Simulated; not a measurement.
# TePd: the cost of one run

Method: DFT r2SCAN, scalar-relativistic, plane waves, PAW.

## 1. The structure to begin with

It takes space group P6_3/mmc (No. 194, hexagonal). Conventional cell: a = 4.020 Å, b = 4.020 Å, c = 5.709 Å, α = 90.00°, β = 90.00°, γ = 120.00°. Te (site symmetry -6m2) is surrounded by 6 Rh at 2.72 Å. Rh (site symmetry -3m) has 6 Te at 2.72 Å and 2 Rh at 2.85 Å as nearest neighbours.

Coordinates:

```cif
data_structure
_symmetry_space_group_name_H-M 'P 1'
_symmetry_Int_Tables_number 1
_cell_length_a 4.0203
_cell_length_b 4.0203
_cell_length_c 5.7092
_cell_angle_alpha 90.000
_cell_angle_beta 90.000
_cell_angle_gamma 120.000
_cell_volume 79.91
loop_
_atom_site_label
_atom_site_type_symbol
_atom_site_fract_x
_atom_site_fract_y
_atom_site_fract_z
_atom_site_occupancy
Te1 Te 0.33333 0.66667 0.25000 1
Te2 Te 0.66667 0.33333 0.75000 1
Rh1 Rh 0.00000 0.00000 0.00000 1
Rh2 Rh 0.00000 0.00000 0.50000 1
```

It is the result of an earlier relaxation at this level (volume 19.98 Å³/atom; gap on the mesh: none (metal)).

## 2. The substitution Rh → Pd

TePd starts from the relaxed positions of TeRh, with all lengths scaled by 0.993, a guess from tabulated radii.

## 3. A first look at the start (TePd)

File input.yaml:

```yaml
crystal:
  lattice:
    - [3.9910518944, 0.0, 0.0]
    - [-1.9955259472, 3.4563523284, 0.0]
    - [0.0, 0.0, 5.6676279452]
  atoms:
    - { symbol: Te, position: [0.3333333333, 0.6666666667, 0.25] }
    - { symbol: Te, position: [0.6666666667, 0.3333333333, 0.75] }
    - { symbol: Pd, position: [0.0, 0.0, 0.0] }
    - { symbol: Pd, position: [0.0, 0.0, 0.5] }
basis:
  ecutwfc: 500
kpoints:
  mp_grid: { grid: [6, 6, 4] }
hamiltonian:
  xc: r2scan
scf:
  occupations: { method: gaussian, width: 0.1 }
output:
  forces: true
  stress: true
  eigenvalues: true
```

Started as:

```bash
dft run input.yaml --threads 1 --pin off --max-ram 2560MiB --backend cpu --events-out ev --progress --plain --runs-dir out
```

What time and memory should one allow on 1 thread of Arm Neoverse V1, shared host?

About 13 s, with a peak of 0.52 GiB.
